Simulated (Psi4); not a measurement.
**SiClF2 (SMILES F[Si](F)Cl): UB3LYP/def2-SVP (sweep point 2)**

What is the vertical ionisation energy of SiClF2 at UB3LYP/def2-SVP (sweep point 2)? 

Program for the calculation: Psi4 1.11.

## 1. The system as given

SiClF2: 4 atoms, total charge 0, spin state doublet. As SMILES, `F[Si](F)Cl`. Geometry: relaxed at PBE0-D4/def2-TZVP.

Bond lengths: F1–Si2 1.585 Å, Si2–F3 1.585 Å, Si2–Cl4 2.036 Å. Angles: F1–Si2–F3 107.0°, F1–Si2–Cl4 108.9°, F3–Si2–Cl4 108.9°.

## 2. The energy at UB3LYP/def2-SVP (sweep point 2)

job.py

```python
import psi4

psi4.set_memory('1600 MB')
psi4.set_num_threads(1)
psi4.core.set_output_file('run.log', False)

mol = psi4.geometry("""
0 2
F      1.308200     0.129000     0.798000
Si     0.221200    -0.316500    -0.265700
F     -0.871800    -1.157400     0.514900
Cl    -0.657600     1.344900    -1.047300
symmetry c1
""")

options = {'basis': 'def2-SVP', 'reference': 'uks', 'puream': True, 'scf_type': 'pk', 'dft_radial_points': 99, 'dft_spherical_points': 590, 'maxiter': 150}
psi4.set_options(options)

e_tot = psi4.energy("b3lyp")
print(f'b3lyp energy: {e_tot:.10f} Eh')
```

Command:

```bash
$ python job.py
```

run.log:

```text
[...]
  Running in c1 symmetry.
[...]
  Nuclear repulsion =  217.599299908054007
[...]
  Multiplicity = 2
[...]
  Nalpha       = 25
  Nbeta        = 24
[...]
    Number of basis functions: 64
[...]
   @UKS iter   1:  -949.02949181710324   -2.04207e-01   8.26781e-03 ADIIS/DIIS
[...]
   @UKS iter   8:  -949.12326982014827   -3.05715e-08   6.22056e-07 DIIS
[...]
   @S^2 Observed:                7.512588481E-01
[...]
    Orbital Energies [Eh]
    ---------------------
    Alpha Occupied:
       1A   -101.522490     2A    -66.234906     3A    -24.707260
       4A    -24.707174     5A     -9.479031     6A     -7.246296
       7A     -7.239185     8A     -7.238702     9A     -5.395257
      10A     -3.757815    11A     -3.757239    12A     -3.756727
      13A     -1.208876    14A     -1.188665    15A     -0.854945
      16A     -0.583051    17A     -0.518745    18A     -0.493643
      19A     -0.488170    20A     -0.455726    21A     -0.441167
      22A     -0.435746    23A     -0.360634    24A     -0.353150
      25A     -0.258789
    Alpha Virtual:
[...]
  @UKS Final Energy:  -949.12326982014827
   => Energetics <=
    Nuclear Repulsion Energy =            217.5992999080540073
    One-Electron Energy =               -1748.0848111941998013
    Two-Electron Energy =                 637.9890617082763811
    DFT Exchange-Correlation Energy =     -56.6268202422788889
    Empirical Dispersion Energy =           0.0000000000000000
    VV10 Nonlocal Energy =                  0.0000000000000000
    Total Energy =                       -949.1232698201482663
[...]
 Multipole Moments:
 ------------------------------------------------------------------------------------
     Multipole            Electronic (a.u.)      Nuclear  (a.u.)        Total (a.u.)
 ------------------------------------------------------------------------------------
 L = 1.  Multiply by 2.5417464519 to convert [e a0] to [Debye]
 Dipole X            :          0.1693572           -0.0394346            0.1299225
 Dipole Y            :         -0.3834940            0.2454116           -0.1380824
 Dipole Z            :          0.4368503           -0.8120431           -0.3751928
 Magnitude           :                                                    0.4203763
[...]
```

Standard output:

```text
b3lyp energy: -949.1232698201 Eh
```

It took 7.5 s on 1 thread of Intel Xeon Platinum 8375C at 2.90GHz (Ice Lake), shared host; peak memory 0.55 GiB.

## 3. The singlet cation at the same level

clf2si.py

```python
import psi4

psi4.set_memory('1600 MB')
psi4.set_num_threads(1)
psi4.set_output_file('run.log', False)

m = psi4.geometry("""
1 1
F      1.308200     0.129000     0.798000
Si     0.221200    -0.316500    -0.265700
F     -0.871800    -1.157400     0.514900
Cl    -0.657600     1.344900    -1.047300
units angstrom
symmetry c1
""")

options = {'basis': 'def2-SVP', 'reference': 'rks', 'puream': True, 'scf_type': 'pk', 'dft_radial_points': 99, 'dft_spherical_points': 590}
psi4.set_options(options)

E = psi4.energy('b3lyp')
print(f'b3lyp energy: {E:.10f} Eh')
```

Command:

```bash
$ python clf2si.py
```

run.log:

```text
[...]
  Running in c1 symmetry.
[...]
  Nuclear repulsion =  217.599299908054007
[...]
  Multiplicity = 1
[...]
  Nalpha       = 24
  Nbeta        = 24
[...]
    Number of basis functions: 64
[...]
   @RKS iter   1:  -948.64105674129587    1.84228e-01   8.17932e-03 DIIS/ADIIS
[...]
   @RKS iter   8:  -948.75903250862495   -8.64475e-09   7.14178e-07 DIIS
[...]
    Orbital Energies [Eh]
    ---------------------
    Doubly Occupied:
       1A   -101.804673     2A    -66.572075     3A    -24.978742
       4A    -24.978660     5A     -9.757917     6A     -7.527053
       7A     -7.517329     8A     -7.516055     9A     -5.724290
      10A     -4.089748    11A     -4.085667    12A     -4.084831
      13A     -1.469640    14A     -1.448620    15A     -1.115115
      16A     -0.839359    17A     -0.772124    18A     -0.749425
      19A     -0.741248    20A     -0.708645    21A     -0.695232
      22A     -0.689961    23A     -0.609714    24A     -0.602094
[...]
  @RKS Final Energy:  -948.75903250862495
   => Energetics <=
    Nuclear Repulsion Energy =            217.5992999080540073
    One-Electron Energy =               -1734.4214879420537727
    Two-Electron Energy =                 624.3577675260889919
    DFT Exchange-Correlation Energy =     -56.2946120007141602
    Empirical Dispersion Energy =           0.0000000000000000
    VV10 Nonlocal Energy =                  0.0000000000000000
    Total Energy =                       -948.7590325086249550
[...]
 Multipole Moments:
 ------------------------------------------------------------------------------------
     Multipole            Electronic (a.u.)      Nuclear  (a.u.)        Total (a.u.)
 ------------------------------------------------------------------------------------
 L = 1.  Multiply by 2.5417464519 to convert [e a0] to [Debye]
 Dipole X            :          0.5556892           -0.0394346            0.5162546
 Dipole Y            :         -0.8838255            0.2454116           -0.6384139
 Dipole Z            :         -0.2649036           -0.8120431           -1.0769467
 Magnitude           :                                                    1.3542176
[...]
```

The script printed:

```text
b3lyp energy: -948.7590325086 Eh
```

Wall time 5.4 s (1 thread of Intel Xeon Platinum 8375C at 2.90GHz (Ice Lake), shared host); peak memory 0.55 GiB.

## 4. Outcome

Level: UB3LYP/def2-SVP (sweep point 2).

| quantity | value |
| --- | --- |
| doublet SiClF2: total energy | -949.12327 Eh |
| doublet SiClF2: dipole moment | 1.07 D |
| doublet SiClF2: HOMO energy (highest over α and β) | -7.04 eV |
| doublet SiClF2: LUMO energy (lowest over α and β) | -3.69 eV |
| doublet SiClF2: ⟨S²⟩ | 0.751 |
| singlet cation: total energy | -948.75903 Eh |
| singlet cation: HOMO energy | -16.38 eV |
| singlet cation: LUMO energy | -12.60 eV |
| singlet cation: HOMO–LUMO gap | 3.78 eV |
| vertical ionisation energy (to the singlet cation) | 9.911 eV |

What this shows: Removing an electron at fixed nuclei costs 9.91 eV (229 kcal/mol). Only the singlet of the ionised species was computed; a triplet could lie lower.
